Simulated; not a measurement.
# 64-atom supercell of chalcopyrite ZnSiP2, part 3 of 3

PAW. Earlier steps stand in the parts before.

## (4) r²SCAN on the same atoms

in.yaml

```yaml
crystal:
  lattice:
    - [10.755913, -0.000052, 0.000000]
    - [-0.000052, 10.755913, 0.000000]
    - [0.000000, 0.000000, 10.415322]
  atoms:
    - { symbol: Zn, position: [0.000000, 0.000000, 0.000000] }
    - { symbol: Zn, position: [0.000000, 0.500000, 0.000000] }
    - { symbol: Zn, position: [0.500000, 0.000000, 0.000000] }
    - { symbol: Zn, position: [0.500000, 0.500000, 0.000000] }
    - { symbol: Zn, position: [0.000000, 0.250000, 0.250000] }
    - { symbol: Zn, position: [0.000000, 0.750000, 0.250000] }
    - { symbol: Zn, position: [0.500000, 0.250000, 0.250000] }
    - { symbol: Zn, position: [0.500000, 0.750000, 0.250000] }
    - { symbol: Zn, position: [0.250000, 0.000000, 0.750000] }
    - { symbol: Zn, position: [0.250000, 0.500000, 0.750000] }
    - { symbol: Zn, position: [0.750000, 0.000000, 0.750000] }
    - { symbol: Zn, position: [0.750000, 0.500000, 0.750000] }
    - { symbol: Zn, position: [0.250000, 0.250000, 0.500000] }
    - { symbol: Zn, position: [0.250000, 0.750000, 0.500000] }
    - { symbol: Zn, position: [0.750000, 0.250000, 0.500000] }
    - { symbol: Zn, position: [0.750000, 0.750000, 0.500000] }
    - { symbol: Si, position: [0.000000, 0.000000, 0.500000] }
    - { symbol: Si, position: [0.000000, 0.500000, 0.500000] }
    - { symbol: Si, position: [0.500000, 0.000000, 0.500000] }
    - { symbol: Si, position: [0.500000, 0.500000, 0.500000] }
    - { symbol: Si, position: [0.250000, 0.000000, 0.250000] }
    - { symbol: Si, position: [0.250000, 0.500000, 0.250000] }
    - { symbol: Si, position: [0.750000, 0.000000, 0.250000] }
    - { symbol: Si, position: [0.750000, 0.500000, 0.250000] }
    - { symbol: Si, position: [0.250000, 0.250000, 0.000000] }
    - { symbol: Si, position: [0.250000, 0.750000, 0.000000] }
    - { symbol: Si, position: [0.750000, 0.250000, 0.000000] }
    - { symbol: Si, position: [0.750000, 0.750000, 0.000000] }
    - { symbol: Si, position: [0.000000, 0.250000, 0.750000] }
    - { symbol: Si, position: [0.000000, 0.750000, 0.750000] }
    - { symbol: Si, position: [0.500000, 0.250000, 0.750000] }
    - { symbol: Si, position: [0.500000, 0.750000, 0.750000] }
    - { symbol: P, position: [0.133634, 0.125000, 0.125001] }
    - { symbol: P, position: [0.133634, 0.625000, 0.125001] }
    - { symbol: P, position: [0.633634, 0.125000, 0.125001] }
    - { symbol: P, position: [0.633634, 0.625000, 0.125001] }
    - { symbol: P, position: [0.116366, 0.125000, 0.625001] }
    - { symbol: P, position: [0.116366, 0.625000, 0.625001] }
    - { symbol: P, position: [0.616366, 0.125000, 0.625001] }
    - { symbol: P, position: [0.616366, 0.625000, 0.625001] }
    - { symbol: P, position: [0.366366, 0.375000, 0.125001] }
    - { symbol: P, position: [0.366366, 0.875000, 0.125001] }
    - { symbol: P, position: [0.866366, 0.375000, 0.125001] }
    - { symbol: P, position: [0.866366, 0.875000, 0.125001] }
    - { symbol: P, position: [0.375000, 0.116366, 0.375001] }
    - { symbol: P, position: [0.375000, 0.616366, 0.375001] }
    - { symbol: P, position: [0.875000, 0.116366, 0.375001] }
    - { symbol: P, position: [0.875000, 0.616366, 0.375001] }
    - { symbol: P, position: [0.125000, 0.383634, 0.375001] }
    - { symbol: P, position: [0.125000, 0.883634, 0.375001] }
    - { symbol: P, position: [0.625000, 0.383634, 0.375001] }
    - { symbol: P, position: [0.625000, 0.883634, 0.375001] }
    - { symbol: P, position: [0.125000, 0.366366, 0.875001] }
    - { symbol: P, position: [0.125000, 0.866366, 0.875001] }
    - { symbol: P, position: [0.625000, 0.366366, 0.875001] }
    - { symbol: P, position: [0.625000, 0.866366, 0.875001] }
    - { symbol: P, position: [0.383634, 0.375000, 0.625001] }
    - { symbol: P, position: [0.383634, 0.875000, 0.625001] }
    - { symbol: P, position: [0.883634, 0.375000, 0.625001] }
    - { symbol: P, position: [0.883634, 0.875000, 0.625001] }
    - { symbol: P, position: [0.375000, 0.133634, 0.875001] }
    - { symbol: P, position: [0.375000, 0.633634, 0.875001] }
    - { symbol: P, position: [0.875000, 0.133634, 0.875001] }
    - { symbol: P, position: [0.875000, 0.633634, 0.875001] }
kpoints:
  mp_grid: { grid: [1, 1, 1] }
hamiltonian:
  xc: r2scan
scf:
  occupations: { method: fermi_dirac, width: 0.01 }
output:
  forces: true
  eigenvalues: true
  populations: true
  eigenstates: { kpoints: [[0, 0, 0]], e_range: [-6.0, 6.0], localisation: true }
```

The program printed:

```text
Pseudopotentials: kind: paw
Functional definition: r2SCAN
  parameter k0 = 0.174
  parameter k1 = 0.065
  parameter a1 = 4.9479
  exchange = r2scan_x(k0 = k0, k1 = k1, a1 = a1)
  correlation = r2scan_c
Crystal: 64 atoms, lattice volume = 1204.945 Å³
Basis set: ecut = 500 eV, 30541 PW (Γ), exchange–correlation on 320×320×320 points (64 copies of the dense FFT grid, shifted against one another)
Bands: 272, of which v1, the nominal top of the filled ones, is band 208 counted from 1 (207 counted from 0)
Symmetry: 32 space group operations
k-points: 1
Non-local potential: Zn, projectors of the file, l = 0: 2, l = 1: 2, l = 2: 3, l = 3: 1
Non-local potential: Si, projectors of the file, l = 0: 2, l = 1: 2, l = 2: 2
Non-local potential: P, projectors of the file, l = 0: 2, l = 1: 2, l = 2: 2
PAW form: soft (Blöchl's): semilocal exchange-correlation on the pseudo side does not see the compensation charge
PAW frozen core: Zn, regenerated for the run's functional (the file was generated under x = pbe(κ = 0.804, μ = 0.2195149727645171), c = pbe(β = 0.06672455060314922))
PAW frozen core: Si, regenerated for the run's functional (the file was generated under x = pbe(κ = 0.804, μ = 0.2195149727645171), c = pbe(β = 0.06672455060314922))
PAW frozen core: P, regenerated for the run's functional (the file was generated under x = pbe(κ = 0.804, μ = 0.2195149727645171), c = pbe(β = 0.06672455060314922))
PAW one-centre angular grid: Zn, 590 points (default); XC on 261 of its mesh's 2673 points in the sphere
PAW one-centre angular grid: Si, 302 points (default); XC on 160 Gauss nodes
PAW one-centre angular grid: P, 302 points (default); XC on 160 Gauss nodes
Initial density: superposition of atomic densities (neutral atoms: chi_scale 0, normalization atom), corrected by the library's trained network
Initial wavefunctions: pseudopotential atomic-orbital guess
Functional: x = r2scan, c = r2scan; τ floored in thin density (d = 2e-4 eV/Å³)
SCF iter   1: F=—  HF=-87750.282900 eV  |F-HF|=—  |Δ(HF+E_count)|=         —  Δρ=1.20e-2  dr2=1.15e0  dr2_τ=4.21e-1  ethr=1.77e-3  ⟨swp⟩=9.0  Hψ=1520  notcnv=0  defer=11
preconditioner: auto → Resta (q_TF=auto, 2.285 Å⁻¹)  ε∞=5.7  [insulator: Δε(μ)=1.493 eV  Ē_g=10.075 eV  σ=0.010 eV  W_gap=1.00  n_scr=250 (ndim 8)  ℏωp=21.8 eV  f_vac=0.000  D(μ)=0.00/eV (n_scr^D=0)  ε∞_Penn≈5.7]
SCF iter   2: F=—  HF=-87750.644211 eV  |F-HF|=—  |Δ(HF+E_count)|=   3.61e-1  Δρ=3.18e-3  dr2=1.06e-1  dr2_τ=4.26e-3  ethr=2.77e-4  ⟨swp⟩=2.0  Hψ=493  notcnv=0  defer=59
SCF iter   3: F=—  HF=-87750.599275 eV  |F-HF|=—  |Δ(HF+E_count)|=   4.49e-2  Δρ=2.97e-3  dr2=7.29e-2  dr2_τ=4.40e-4  ethr=2.56e-5  ⟨swp⟩=3.0  Hψ=396  notcnv=0  defer=59
SCF iter   4: F=—  HF=-87750.593500 eV  |F-HF|=—  |Δ(HF+E_count)|=   5.78e-3  Δρ=9.15e-4  dr2=7.98e-3  dr2_τ=6.72e-5  ethr=1.75e-5  ⟨swp⟩=3.0  Hψ=426  notcnv=0  defer=59
SCF iter   5: F=—  HF=-87750.593417 eV  |F-HF|=—  |Δ(HF+E_count)|=   8.23e-5  Δρ=2.39e-4  dr2=5.77e-4  dr2_τ=4.47e-6  ethr=1.92e-6  ⟨swp⟩=3.0  Hψ=423  notcnv=0  defer=59
SCF iter   6: F=—  HF=-87750.593432 eV  |F-HF|=—  |Δ(HF+E_count)|=   1.44e-5  Δρ=3.80e-5  dr2=1.61e-5  dr2_τ=9.38e-8  ethr=1.39e-7  ⟨swp⟩=2.0  Hψ=421  notcnv=0  defer=59
SCF iter   7: F=—  HF=-87750.593313 eV  |F-HF|=—  |Δ(HF+E_count)|=   1.19e-4  Δρ=4.75e-6  dr2=4.60e-7  dr2_τ=8.73e-9  ethr=3.88e-9  ⟨swp⟩=2.0  Hψ=300  notcnv=0  defer=59
SCF iter   8: F=-87750.593313 eV  HF=-87750.593313 eV  |F-HF|=3.39e-9  |Δ(HF+E_count)|=   4.51e-8  Δρ=2.79e-6  dr2=5.75e-8  dr2_τ=2.27e-9  ethr=2.40e-11  ⟨swp⟩=17.0  Hψ=1764  notcnv=0
SCF 1 converged in 8 iterations: F = -87750.593313 eV  dr2 = 5.75e-8
NSCF: frozen V_eff on 1 k-points
SCF converged after 8 iterations
Free energy (F): -87750.593313 eV
Harris-Foulkes:  -87750.593313 eV  (|F-HF|=3.39e-9)
Internal energy: -87750.593313 eV  (E = F + TS)
E sigma→0 (E₀):  -87750.593313 eV
Fermi energy:    7.553772 eV
--- Per-component energies (eV) ---
  E_band       = 315.635337
  E_kinetic    = 5033.880301
  E_local      = -35940.747011  (includes V_loc(G=0)·N_el)
  E_nonlocal   = 11290.292332
  E_hartree    = 15155.608869
  E_xc         = -4711.718899
  E_vxc        = -3788.529406  (∫ρ·V_xc dr)
  E_paw        = -56285.452012  (= ΣΔE_a)
  E_vpaw       = -6766.281222  (= ΣTr[D̂ρ^β])
  E_aug_tail   = -0.000747  (compensation charges beyond the density's cutoff)
  E_vtau       = 175.765478  (kinetic-family band-sum trace: ∫τ·v_τ [+ j·A + Jᵃ·Aᵃ] dr)
  E_ewald      = -22285.404368
  E_core_change = -7.051777  (= ΣΔE_core)
  E_smearing   = -0.000000  (= −TS)
  E_closure    = 0.000000  (closes the sum)
  Σ components = -87750.593313   (vs F -87750.593313, Δ=0.00e0)
--- Forces (eV/Å), atoms counted from 1 ---
  atom   1  Zn    -0.00000000     0.00000000     0.00002510
  atom   2  Zn     0.00000000     0.00000000     0.00002510
  atom   3  Zn    -0.00000000     0.00000000     0.00002510
  atom   4  Zn    -0.00000000     0.00000000     0.00002510
  atom   5  Zn     0.00000000     0.00000000     0.00002510
  atom   6  Zn     0.00000000     0.00000000     0.00002510
  atom   7  Zn     0.00000000     0.00000000     0.00002510
  atom   8  Zn     0.00000000     0.00000000     0.00002510
  atom   9  Zn     0.00000000     0.00000000     0.00002510
  atom  10  Zn     0.00000000     0.00000000     0.00002510
  atom  11  Zn     0.00000000     0.00000000     0.00002510
  atom  12  Zn     0.00000000     0.00000000     0.00002510
  atom  13  Zn    -0.00000000     0.00000000     0.00002510
  atom  14  Zn    -0.00000000     0.00000000     0.00002510
  atom  15  Zn    -0.00000000     0.00000000     0.00002510
  atom  16  Zn    -0.00000000     0.00000000     0.00002510
  atom  17  Si    -0.00000000    -0.00000000     0.00003716
  atom  18  Si    -0.00000000    -0.00000000     0.00003716
  atom  19  Si    -0.00000000    -0.00000000     0.00003716
  atom  20  Si     0.00000000    -0.00000000     0.00003716
  atom  21  Si    -0.00000000     0.00000000     0.00003716
  atom  22  Si    -0.00000000     0.00000000     0.00003716
  atom  23  Si    -0.00000000     0.00000000     0.00003716
  atom  24  Si    -0.00000000     0.00000000     0.00003716
  atom  25  Si    -0.00000000    -0.00000000     0.00003716
  atom  26  Si    -0.00000000    -0.00000000     0.00003716
  atom  27  Si     0.00000000    -0.00000000     0.00003716
  atom  28  Si    -0.00000000    -0.00000000     0.00003716
  atom  29  Si    -0.00000000     0.00000000     0.00003716
  atom  30  Si    -0.00000000     0.00000000     0.00003716
  atom  31  Si    -0.00000000     0.00000000     0.00003716
  atom  32  Si    -0.00000000     0.00000000     0.00003716
  atom  33  P      0.12108300    -0.00001111    -0.00003114
  atom  34  P      0.12108300    -0.00001111    -0.00003114
  atom  35  P      0.12108300    -0.00001111    -0.00003114
  atom  36  P      0.12108300    -0.00001111    -0.00003114
  atom  37  P     -0.12108300     0.00001111    -0.00003114
  atom  38  P     -0.12108300     0.00001111    -0.00003114
  atom  39  P     -0.12108300     0.00001111    -0.00003114
  atom  40  P     -0.12108300     0.00001111    -0.00003114
  atom  41  P     -0.12108300     0.00001111    -0.00003114
  atom  42  P     -0.12108300     0.00001111    -0.00003114
  atom  43  P     -0.12108300     0.00001111    -0.00003114
  atom  44  P     -0.12108300     0.00001111    -0.00003114
  atom  45  P      0.00001111    -0.12108300    -0.00003114
  atom  46  P      0.00001111    -0.12108300    -0.00003114
  atom  47  P      0.00001111    -0.12108300    -0.00003114
  atom  48  P      0.00001111    -0.12108300    -0.00003114
  atom  49  P     -0.00001111     0.12108300    -0.00003114
  atom  50  P     -0.00001111     0.12108300    -0.00003114
  atom  51  P     -0.00001111     0.12108300    -0.00003114
  atom  52  P     -0.00001111     0.12108300    -0.00003114
  atom  53  P      0.00001111    -0.12108300    -0.00003114
  atom  54  P      0.00001111    -0.12108300    -0.00003114
  atom  55  P      0.00001111    -0.12108300    -0.00003114
  atom  56  P      0.00001111    -0.12108300    -0.00003114
  atom  57  P      0.12108300    -0.00001111    -0.00003114
  atom  58  P      0.12108300    -0.00001111    -0.00003114
  atom  59  P      0.12108300    -0.00001111    -0.00003114
  atom  60  P      0.12108300    -0.00001111    -0.00003114
  atom  61  P     -0.00001111     0.12108300    -0.00003114
  atom  62  P     -0.00001111     0.12108300    -0.00003114
  atom  63  P     -0.00001111     0.12108300    -0.00003114
  atom  64  P     -0.00001111     0.12108300    -0.00003114
  max |Σ_I F_I| component: 3.39e-7 eV/Å
--- Band table (eV) ---
  k-point 0: bands = ["-6.8802", "-6.0886", "-6.0886", "-6.0886", "-6.0886", "-5.8357", "-5.8357", "-5.4305", "-5.4305", "-5.4305", "-5.4305", "-5.0236", "-5.0236", "-5.0236", "-5.0236", "-4.4951", "-4.4951", "-4.4951", "-4.4951", "-4.2827", "-4.2827", "-4.2827", "-4.2827", "-3.8206", "-3.8206", "-3.7703", "-3.7703", "-3.7626", "-3.7543", "-3.7543", "-3.7543", "-3.7543", "-2.1657", "-1.1547", "-1.1547", "-1.1547", "-1.1547", "-0.8317", "-0.8317", "-0.7885", "-0.7885", "-0.7885", "-0.7885", "-0.5793", "-0.5793", "-0.5793", "-0.5793", "-0.2359", "-0.2359", "-0.2359", "-0.2359", "-0.2208", "-0.1852", "-0.1852", "-0.1852", "-0.1852", "-0.1646", "-0.1646", "-0.1547", "-0.1547", "-0.1541", "-0.1541", "-0.1541", "-0.1541", "-0.1489", "-0.1489", "-0.1489", "-0.1489", "-0.1418", "-0.1194", "-0.1194", "-0.1194", "-0.1194", "-0.1045", "-0.1045", "-0.0804", "-0.0804", "-0.0804", "-0.0804", "-0.0276", "-0.0276", "-0.0276", "-0.0276", "-0.0274", "-0.0274", "-0.0161", "-0.0161", "-0.0161", "-0.0161", "-0.0021", "0.0158", "0.0196", "0.0353", "0.0353", "0.0353", "0.0353", "0.0657", "0.0657", "0.0657", "0.0657", "0.0683", "0.0683", "0.0746", "0.0746", "0.0746", "0.0746", "0.0995", "0.0995", "0.0995", "0.0995", "0.1381", "0.1381", "0.1412", "0.1781", "0.1781", "0.1781", "0.1781", "0.2006", "0.2006", "0.2006", "0.2006", "0.3239", "0.3346", "0.3346", "1.1980", "1.1980", "1.1980", "1.1980", "1.6131", "1.6131", "1.6132", "1.6132", "1.8935", "2.0490", "2.0490", "2.0490", "2.0490", "2.2243", "2.2243", "2.4660", "2.4660", "2.4660", "2.4660", "2.5711", "2.8114", "2.8114", "2.9031", "2.9031", "2.9031", "2.9031", "2.9654", "2.9654", "3.0610", "3.0610", "3.0610", "3.0610", "3.1072", "3.1072", "3.1072", "3.1072", "3.1340", "3.1828", "3.1828", "3.1828", "3.1828", "3.2763", "3.2763", "3.2763", "3.2763", "4.3223", "4.3224", "4.5193", "4.5193", "4.5193", "4.5193", "4.5722", "4.5722", "4.8075", "4.8075", "4.8664", "4.8664", "4.8665", "4.8665", "4.9901", "4.9901", "4.9901", "4.9901", "5.6088", "5.6088", "5.6896", "5.6896", "5.6897", "5.6897", "5.7212", "5.7212", "5.7212", "5.7212", "6.1757", "6.1757", "6.1757", "6.1757", "6.2126", "6.2126", "6.2126", "6.2126", "6.6564", "6.6565", "6.8105", "8.2971", "8.5563", "8.5563", "8.7584", "8.7584", "8.9099", "9.0314", "9.0314", "9.0314", "9.0314", "9.1628", "9.1628", "9.1629", "9.1629", "9.6240", "9.6240", "10.0237", "10.0672", "10.0672", "10.0672", "10.0672", "10.2441", "10.2441", "10.2442", "10.2442", "10.2452", "10.2452", "10.2452", "10.2452", "10.3977", "10.3977", "10.5371", "10.7485", "10.7485", "10.7485", "10.7485", "10.9825", "10.9825", "10.9825", "10.9825", "11.0349", "11.0349", "11.4501", "11.4501", "11.4501", "11.4501", "11.5410", "11.5410", "11.5410", "11.5410", "11.9705", "11.9706", "12.2409", "12.2409", "12.2409", "12.2409", "12.5007", "12.5169", "12.5169", "12.5169", "12.5169", "12.7719", "12.7719", "12.7719"]
--- Löwdin populations: 64 sites ---
  site symbol       q [e]
     0     Zn     10.7170
     1     Zn     10.7170
     2     Zn     10.7170
     3     Zn     10.7170
     4     Zn     10.7170
     5     Zn     10.7170
     6     Zn     10.7170
     7     Zn     10.7170
     8     Zn     10.7170
     9     Zn     10.7170
    10     Zn     10.7170
    11     Zn     10.7170
    12     Zn     10.7170
    13     Zn     10.7170
    14     Zn     10.7170
    15     Zn     10.7170
    16     Si      3.5642
    17     Si      3.5642
    18     Si      3.5642
    19     Si      3.5642
    20     Si      3.5642
    21     Si      3.5642
    22     Si      3.5642
    23     Si      3.5642
    24     Si      3.5642
    25     Si      3.5642
    26     Si      3.5642
    27     Si      3.5642
    28     Si      3.5642
    29     Si      3.5642
    30     Si      3.5642
    31     Si      3.5642
    32      P      5.6761
    33      P      5.6761
    34      P      5.6761
    35      P      5.6761
    36      P      5.6761
    37      P      5.6761
    38      P      5.6761
    39      P      5.6761
    40      P      5.6761
    41      P      5.6761
    42      P      5.6761
    43      P      5.6761
    44      P      5.6761
    45      P      5.6761
    46      P      5.6761
    47      P      5.6761
    48      P      5.6761
    49      P      5.6761
    50      P      5.6761
    51      P      5.6761
    52      P      5.6761
    53      P      5.6761
    54      P      5.6761
    55      P      5.6761
    56      P      5.6761
    57      P      5.6761
    58      P      5.6761
    59      P      5.6761
    60      P      5.6761
    61      P      5.6761
    62      P      5.6761
    63      P      5.6761
  spilling = 0.014098 (of n_electrons = 416.000000)
```

It took 31 s on 7 threads, shared host; peak memory 4 GiB.

At the Γ point alone the filled levels end at 6.810 eV and the empty ones begin at 8.297 eV, a spacing of 1.49 eV.

Frontier states and how far they spread:

```csv
level (eV),spin,filling,atoms sharing it,main element,its share,largest atom
-0.15,both,2.00,54.6,P,0.71,–
-0.15,both,2.00,54.6,P,0.71,–
0.00,both,2.00,53.0,P,0.73,–
1.49,both,0.00,59.8,P,0.38,–
1.75,both,0.00,59.9,P,0.40,–
1.75,both,0.00,59.9,P,0.40,–
1.95,both,0.00,60.7,P,0.56,–
1.95,both,0.00,60.7,P,0.56,–
```

The largest force by r²SCAN is 0.12 eV/Å, on P33: the geometry is not this level's minimum.

## (5) Results

This closing draws on all 3 parts. Changes of volume or cell count from the first structure of part 1.

```
             level                     time   k points  top filled to lowest empty (eV)  energy (eV/atom)  pressure (GPa)
PBEsol, relaxation     26 s (7 CPU threads)  (½, ½, ½)                             2.56        -1345.8763            0.01
             HSE06  5.5 min (7 CPU threads)          Γ                             1.95        -1367.1977               -
            r²SCAN     31 s (7 CPU threads)          Γ                             1.49        -1371.1030               -
```

| quantity | value |
| --- | --- |
| relaxation | 5 recorded steps, 0.05 eV gained |
| largest shift | 0.01 Å (P36 and others alike) |
| relaxed cell | a = 10.756 Å, b = 10.756 Å, c = 10.415 Å, α = 90.00°, β = 90.00°, γ = 90.00° |

**What this shows.** The relaxation lowers the energy by 0.05 eV; the largest shift is 0.01 Å (P36 and others alike), while the volume changes by +0.7 %. At the same k points, r²SCAN gives a spacing 0.47 eV smaller than the 1.95 eV of HSE06. The relaxation ran on other k points, so part of any difference from the later rows can come from the mesh. The HSE06 single point took about 11 times as long as the r²SCAN one on the same kind of device. With one k point the spacing samples only the states that fold onto it, so it can exceed the gap over the zone.
